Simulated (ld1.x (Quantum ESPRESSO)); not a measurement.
# Changing the settings of a PAW potential for Ce, part 2 of 3

One potential is built and tested. Then one design choice at a time is changed, to learn what it costs or gains.

ld1.x (Quantum ESPRESSO) 7.5; first potential PBE, fully relativistic. Step numbers count through all parts.

### Step 4. Scattering by logarithmic derivatives

Taken from the files of the generation run. The phase is arctan(r·u′/u) with u = r·R, unwrapped, with energies in Ry. A pole is an energy at which the radial function vanishes at the test radius. The pseudo phase is shifted by a multiple of π to meet the all-electron one at the reference energy. Levels narrower than the energy grid can be missing from the poles. The last column is the largest difference on the grid between −1 and +1 Ry.

| channel | radius (bohr) | reference (Ry) | poles AE | poles PS | window around the reference with phases within 0.05 rad (Ry) | largest difference near zero (rad) |
| --- | --- | --- | --- | --- | --- | --- |
| s | 4.87 | -0.32 | 0.06, 2.50 | 0.06, 2.52 | below 0.7 | 0.094 |
| p1/2 | 4.87 | -0.15 | 0.50, 3.06 | -1.54, 0.44, 2.12 | -1.5 to 0.7 | 0.215 |
| p3/2 | 4.87 | -0.13 | 0.58, 3.21 | 0.51, 2.11 | -1.6 to 0.7 | 0.159 |
| d3/2 | 4.87 | -0.30 | -0.22, 1.51, 4.35 | -0.19, 0.48, 4.82 | -0.3 to -0.3 | 1.962 |
| d5/2 | 4.87 | -0.28 | -0.20, 1.53, 4.39 | -0.23, 0.48, 4.82 | -0.3 to -0.3 | 2.049 |
| f5/2 | 4.87 | -0.49 | 1.12, 3.12 | 1.12, 3.13 | below 4.2 | 0.006 |
| f7/2 | 4.87 | -0.47 | 1.12, 3.12 | 1.12, 3.14 | below 4.2 | 0.006 |

Phases (rad) along the scan:

| E (Ry) | d5/2 AE | d5/2 PS | p1/2 AE | p1/2 PS |
| --- | --- | --- | --- | --- |
| -5.00 | 1.478 | 1.478 | 1.476 | 4.617 |
| -4.48 | 1.472 | 1.473 | 1.470 | 4.612 |
| -3.96 | 1.466 | 1.467 | 1.463 | 4.605 |
| -3.44 | 1.458 | 1.460 | 1.454 | 4.596 |
| -2.92 | 1.448 | 1.450 | 1.443 | 4.585 |
| -2.40 | 1.434 | 1.438 | 1.427 | 4.569 |
| -1.88 | 1.415 | 1.422 | 1.419 | 4.562 |
| -1.36 | 1.384 | 1.398 | 1.370 | 1.364 |
| -0.84 | 1.316 | 1.351 | 1.286 | 1.283 |
| -0.32 | -0.452 | -0.152 | 0.838 | 0.834 |
| 0.20 | -1.964 | -1.971 | -1.400 | -1.413 |
| 0.72 | -4.128 | -4.942 | -1.645 | -1.704 |
| 1.24 | -4.635 | -5.357 | -1.870 | -3.776 |
| 1.76 | -4.758 | -6.959 | -3.995 | -4.634 |
| 2.28 | -4.893 | -7.559 | -4.579 | -4.737 |
| 2.80 | -6.055 | -7.705 | -4.681 | -4.817 |
| 3.32 | -7.668 | -7.769 | -4.740 | -4.977 |
| 3.84 | -7.795 | -7.808 | -4.803 | -6.536 |
| 4.36 | -7.852 | -7.835 | -4.947 | -7.630 |
| 4.88 | -7.898 | -7.856 | -6.898 | -7.755 |

### Step 5. Variant: local potential all-electron potential smoothed inside 3.70 bohr (lloc = -1)

Ce.in

```
 &input
   title='Ce', zed=58., rel=2, dft='PBE', iswitch=3,
   config='[Xe] 4f1 5d1 6s1 6p1', rel_dist='average',
   nld=7, rlderiv=4.85, eminld=-5.0, emaxld=5.0, deld=0.02
 /
 &inputp
   pseudotype=3, lpaw=.true., tm=.true., lloc=-1, rcloc=3.70,
   nlcc=.true., rcore=1.65,
   which_augfun='PSQ', rmatch_augfun_nc=.true.,
   file_pseudopw='Ce.UPF', file_wfcaegen='ae.wfc', file_wfcncgen='nc.wfc', file_beta='beta', file_chi='chi', file_wfcusgen='us.wfc'
 /
8
5S  1  0   2.00   0.00  1.95  2.20  0.0
6S  2  0   1.00   0.00  1.95  2.20  0.0
5P  2  1   6.00   0.00  2.70  3.15  0.0
6P  3  1   1.00   0.00  2.70  3.15  0.0
5D  3  2   1.00   0.00  3.20  4.45  0.0
5D  3  2   0.00   0.15  3.20  4.45  0.0
4F  4  3   1.00   0.00  1.40  1.95  0.0
4F  4  3   0.00   1.95  1.40  1.95  0.0
 &test
   configts(1)='4f1 5s2 5p6 5d1 6s1 6p1'
 /
```

Run with:

```sh
$ ld1.x < Ce.in > Ce.out
```

Output in Ce.out (without the banner and most projector matrices):

```text
     Program LD1 v.7.5
     [... all-electron run as in step 2 ...]


     --------------------- Generating PAW atomic setup --------------------

      Generating local potential from pseudized AE potential:
      Matching radius rcloc =   3.7000

      Local pseudo, rcloc= 3.723 Estimated cut-off energy=     1.71 Ry

      Computing core charge for nlcc:

       r > 1.65 : true rho core
       r < 1.65 : rho core = a sin(br)/r    a=   0.86  b=   1.72

      Integrated core pseudo-charge :   0.95

     Fully relativistic calculation: |psi|^2

     Wfc 5S LC norm =  0.99979010 SC norm =  0.00020990 missing  0.00000000
     Speed at rcutus      0.480 a.u.,  v/c =  0.003504,  (v/c)^2 = -0.00001227

     Wfc 6S LC norm =  0.99997310 SC norm =  0.00002616 missing  0.00000074
     Speed at rcutus      0.304 a.u.,  v/c =  0.002218,  (v/c)^2 =  0.00000492

     Wfc 5P LC norm =  0.99983244 SC norm =  0.00016756 missing  0.00000000
     Speed at rcutus      0.232 a.u.,  v/c =  0.001692,  (v/c)^2 = -0.00000286

     Wfc 5P LC norm =  0.99984631 SC norm =  0.00015369 missing  0.00000000
     Speed at rcutus      0.239 a.u.,  v/c =  0.001746,  (v/c)^2 = -0.00000305

     Wfc 6P LC norm =  0.99998474 SC norm =  0.00001517 missing  0.00000009
     Speed at rcutus      0.290 a.u.,  v/c =  0.002119,  (v/c)^2 =  0.00000449

     Wfc 6P LC norm =  0.99998608 SC norm =  0.00001235 missing  0.00000156
     Speed at rcutus      0.256 a.u.,  v/c =  0.001867,  (v/c)^2 =  0.00000349

     Wfc 5D LC norm =  0.99993521 SC norm =  0.00006478 missing  0.00000002
     Speed at rcutus      0.130 a.u.,  v/c =  0.000945,  (v/c)^2 =  0.00000089

     Wfc 5D LC norm =  0.99993791 SC norm =  0.00006161 missing  0.00000049
     Speed at rcutus      0.140 a.u.,  v/c =  0.001020,  (v/c)^2 =  0.00000104

     Wfc 4F LC norm =  0.99965735 SC norm =  0.00034265 missing  0.00000000
     Speed at rcutus      0.622 a.u.,  v/c =  0.004542,  (v/c)^2 =  0.00002063

     Wfc 4F LC norm =  0.99966248 SC norm =  0.00033751 missing  0.00000001
     Speed at rcutus      0.633 a.u.,  v/c =  0.004621,  (v/c)^2 =  0.00002136
      Wfc-us  5S rcutus= 2.202  Estimated cut-off energy=    11.11 Ry
      Wfc-us  6S rcutus= 2.202  Estimated cut-off energy=    21.64 Ry
      Wfc-us  5P rcutus= 3.125  Estimated cut-off energy=     9.03 Ry
      Wfc-us  5P rcutus= 3.125  Estimated cut-off energy=     8.95 Ry
      Wfc-us  6P rcutus= 3.125  Estimated cut-off energy=    16.91 Ry
      Wfc-us  6P rcutus= 3.125  Estimated cut-off energy=    16.73 Ry
      Wfc-us  5D rcutus= 4.435  Estimated cut-off energy=     6.04 Ry
      Wfc-us  5D rcutus= 4.435  Estimated cut-off energy=     6.03 Ry
      Wfc-us  5D rcutus= 4.435  Estimated cut-off energy=    10.88 Ry
      Wfc-us  5D rcutus= 4.435  Estimated cut-off energy=    10.82 Ry
      Wfc-us  4F rcutus= 1.944  Estimated cut-off energy=    42.38 Ry
      Wfc-us  4F rcutus= 1.944  Estimated cut-off energy=    42.35 Ry
      Wfc-us  4F rcutus= 1.944  Estimated cut-off energy=    37.68 Ry
      Wfc-us  4F rcutus= 1.944  Estimated cut-off energy=    37.62 Ry

     Required augmentation: PSQ   radius:    4.450000

     Q pseudized with Bessel functions
     Expected ecutrho=     298.6362 due to l1=  2   l2=  3

     Estimated PAW energy = -483.133067 Ryd

     The PAW screened D coefficients
    -1.15147    -0.17303     0.00000     0.00000     0.00000     0.00000
     0.00000     0.00000     0.00000     0.00000     0.00000     0.00000
     0.00000     0.00000
    -0.17303    -0.13041     0.00000     0.00000     0.00000     0.00000
     0.00000     0.00000     0.00000     0.00000     0.00000     0.00000
     0.00000     0.00000
     0.00000     0.00000    -1.80291     0.00000    -0.31271     0.00000
     0.00000     0.00000     0.00000     0.00000     0.00000     0.00000
     0.00000     0.00000
     0.00000     0.00000     0.00000    -1.55480     0.00000    -0.28115
     0.00000     0.00000     0.00000     0.00000     0.00000     0.00000
     0.00000     0.00000
     0.00000     0.00000    -0.31271     0.00000    -0.76167     0.00000
     0.00000     0.00000     0.00000     0.00000     0.00000     0.00000
     0.00000     0.00000
     0.00000     0.00000     0.00000    -0.28115     0.00000    -0.54613
     0.00000     0.00000     0.00000     0.00000     0.00000     0.00000
     0.00000     0.00000
     0.00000     0.00000     0.00000     0.00000     0.00000     0.00000
    -0.33697     0.00000    -0.19820     0.00000     0.00000     0.00000
     0.00000     0.00000
     0.00000     0.00000     0.00000     0.00000     0.00000     0.00000
     0.00000    -0.31862     0.00000    -0.18954     0.00000     0.00000
     0.00000     0.00000
     0.00000     0.00000     0.00000     0.00000     0.00000     0.00000
    -0.19820     0.00000    -0.89929     0.00000     0.00000     0.00000
     0.00000     0.00000
     0.00000     0.00000     0.00000     0.00000     0.00000     0.00000
     0.00000    -0.18954     0.00000    -0.77977     0.00000     0.00000
     0.00000     0.00000
     0.00000     0.00000     0.00000     0.00000     0.00000     0.00000
     0.00000     0.00000     0.00000     0.00000    -2.36843     0.00000
     0.56539     0.00000
     0.00000     0.00000     0.00000     0.00000     0.00000     0.00000
     0.00000     0.00000     0.00000     0.00000     0.00000    -2.36428
     0.00000     0.54967
     0.00000     0.00000     0.00000     0.00000     0.00000     0.00000
     0.00000     0.00000     0.00000     0.00000     0.56539     0.00000
     0.02658     0.00000
     0.00000     0.00000     0.00000     0.00000     0.00000     0.00000
     0.00000     0.00000     0.00000     0.00000     0.00000     0.54967
     0.00000     0.03844

     The PAW descreened D coefficients (US)
    -2.88510    -0.86835     0.00000     0.00000     0.00000     0.00000
     0.00000     0.00000     0.00000     0.00000     0.00000     0.00000
     0.00000     0.00000
    -0.86835    -0.39246     0.00000     0.00000     0.00000     0.00000
     0.00000     0.00000     0.00000     0.00000     0.00000     0.00000
     0.00000     0.00000
     0.00000     0.00000    -0.43079     0.00000    -0.74738     0.00000
     0.00000     0.00000     0.00000     0.00000     0.00000     0.00000
     0.00000     0.00000
     0.00000     0.00000     0.00000    -0.51197     0.00000    -0.66825
     0.00000     0.00000     0.00000     0.00000     0.00000     0.00000
     0.00000     0.00000
     0.00000     0.00000    -0.74738     0.00000    -1.89183     0.00000
     0.00000     0.00000     0.00000     0.00000     0.00000     0.00000
     0.00000     0.00000
     0.00000     0.00000     0.00000    -0.66825     0.00000    -1.39131
     0.00000     0.00000     0.00000     0.00000     0.00000     0.00000
     0.00000     0.00000
     0.00000     0.00000     0.00000     0.00000     0.00000     0.00000
     0.51720     0.00000     0.25668     0.00000     0.00000     0.00000
     0.00000     0.00000
     0.00000     0.00000     0.00000     0.00000     0.00000     0.00000
     0.00000     0.47354     0.00000     0.25391     0.00000     0.00000
     0.00000     0.00000
     0.00000     0.00000     0.00000     0.00000     0.00000     0.00000
     0.25668     0.00000    -0.79960     0.00000     0.00000     0.00000
     0.00000     0.00000
     0.00000     0.00000     0.00000     0.00000     0.00000     0.00000
     0.00000     0.25391     0.00000    -0.71484     0.00000     0.00000
     0.00000     0.00000
     0.00000     0.00000     0.00000     0.00000     0.00000     0.00000
     0.00000     0.00000     0.00000     0.00000     0.61438     0.00000
     2.11308     0.00000
     0.00000     0.00000     0.00000     0.00000     0.00000     0.00000
     0.00000     0.00000     0.00000     0.00000     0.00000     0.57725
     0.00000     2.09925
     0.00000     0.00000     0.00000     0.00000     0.00000     0.00000
     0.00000     0.00000     0.00000     0.00000     2.11308     0.00000
     0.79390     0.00000
     0.00000     0.00000     0.00000     0.00000     0.00000     0.00000
     0.00000     0.00000     0.00000     0.00000     0.00000     2.09925
     0.00000     0.81885

     ------------------- End of pseudopotential generation -------------------

     [... all-electron run as in step 2 ...]


     Computing logarithmic derivative in   4.87113
     Computing logarithmic derivative in   4.87113
     Computing the partial wave expansion
     R is outside the sphere for l=    0 j= 0.50
     R is outside the sphere for l=    0 j= 0.50
     R is outside the sphere for l=    1 j= 0.50
     R is outside the sphere for l=    1 j= 0.50
     R is outside the sphere for l=    1 j= 1.50
     R is outside the sphere for l=    1 j= 1.50
     R is outside the sphere for l=    2 j= 1.50
     R is outside the sphere for l=    2 j= 1.50
     R is outside the sphere for l=    2 j= 2.50
     R is outside the sphere for l=    2 j= 2.50
     R is outside the sphere for l=    3 j= 2.50
     R is outside the sphere for l=    3 j= 2.50
     R is outside the sphere for l=    3 j= 3.50
     R is outside the sphere for l=    3 j= 3.50

     ---------------------- Testing the pseudopotential ----------------------

     Ce
     dirac relativistic calculation

     atomic number is 58.00   valence charge is 12.00
     dft = SLA  PW   PBX  PBC   lsd =0 sic =0 latt =0  beta=0.20 tr2=1.0E-14
     mesh =1255 r(mesh) = 100.94310 xmin = -7.00 dx = 0.01250

     n l  j  nl             e AE (Ry)       e PS (Ry)    De AE-PS (Ry)
     4 3 2.5 4F   1( 0.43)       -0.49160       -0.49160        0.00000
     4 3 3.5 4F   1( 0.57)       -0.46715       -0.46715        0.00000
     1 0 0.5 5S   1( 2.00)       -3.06256       -3.06256        0.00000
     2 1 0.5 5P   1( 2.00)       -1.92903       -1.92903        0.00000
     2 1 1.5 5P   1( 4.00)       -1.72677       -1.72677        0.00000
     3 2 1.5 5D   1( 0.40)       -0.29972       -0.29972        0.00000
     3 2 2.5 5D   1( 0.60)       -0.28394       -0.28394        0.00000
     2 0 0.5 6S   1( 1.00)       -0.32073       -0.32073        0.00000
     3 1 0.5 6P   1( 0.33)       -0.14705       -0.14705       -0.00000
     3 1 1.5 6P   1( 0.67)       -0.13268       -0.13268        0.00000

     eps = 2.5E-16  iter =  3

     Etot =  -17730.195448 Ry,   -8865.097724 Ha, -241231.598277 eV
     Etotps =  -483.133067 Ry,    -241.566533 Ha,   -6573.360247 eV

     Ekin =     140.388566 Ry,      70.194283 Ha,    1910.083749 eV
     Encl =    -265.515182 Ry,    -132.757591 Ha,   -3612.518085 eV
     Ehrt =      62.023251 Ry,      31.011626 Ha,     843.869322 eV
     Ecxc =    -420.029702 Ry,    -210.014851 Ha,   -5714.795232 eV
     (Ecc =      -0.640193 Ry,      -0.320097 Ha,      -8.710271 eV)

     ---------------------- End of pseudopotential test ----------------------
```

It took 2.7 s on 1 thread, shared host. (Generation and the later configuration tests together.)

The test run was repeated on this file; only its results are given.

5 tests gave no usable energy difference (4f1 5s2 5p6 5d1 6s0 6p0; 4f1 5s2 5p6 5d0 6s2 6p1; 4f1 5s2 5p6 5d1.5 6s1.5 6p0; 4f1 5s2 5p5 5d1 6s2 6p0; others); the test run stopped with "negative rho".

The tests as a table, with energies relative to 4f1 5s2 5p6 5d1 6s1 6p1. A star marks tests that logged a warning.

```tsv
valence configuration	charge	ΔE all-electron (eV)	error AE − PS (meV)
4f1 5s2 5p6 5d1 6s2 6p0 *	0	-2.442	+1.4
4f1 5s2 5p6 5d1 6s1 6p0	+1	3.628	+1.1
```

Against the first potential, the largest error in the tests that it solved is +1.4 meV (4f1 5s2 5p6 5d1 6s2 6p0) and the phase difference near zero goes from 2.05 to 0.09 rad.

(Part 2 of 3 ends here.)
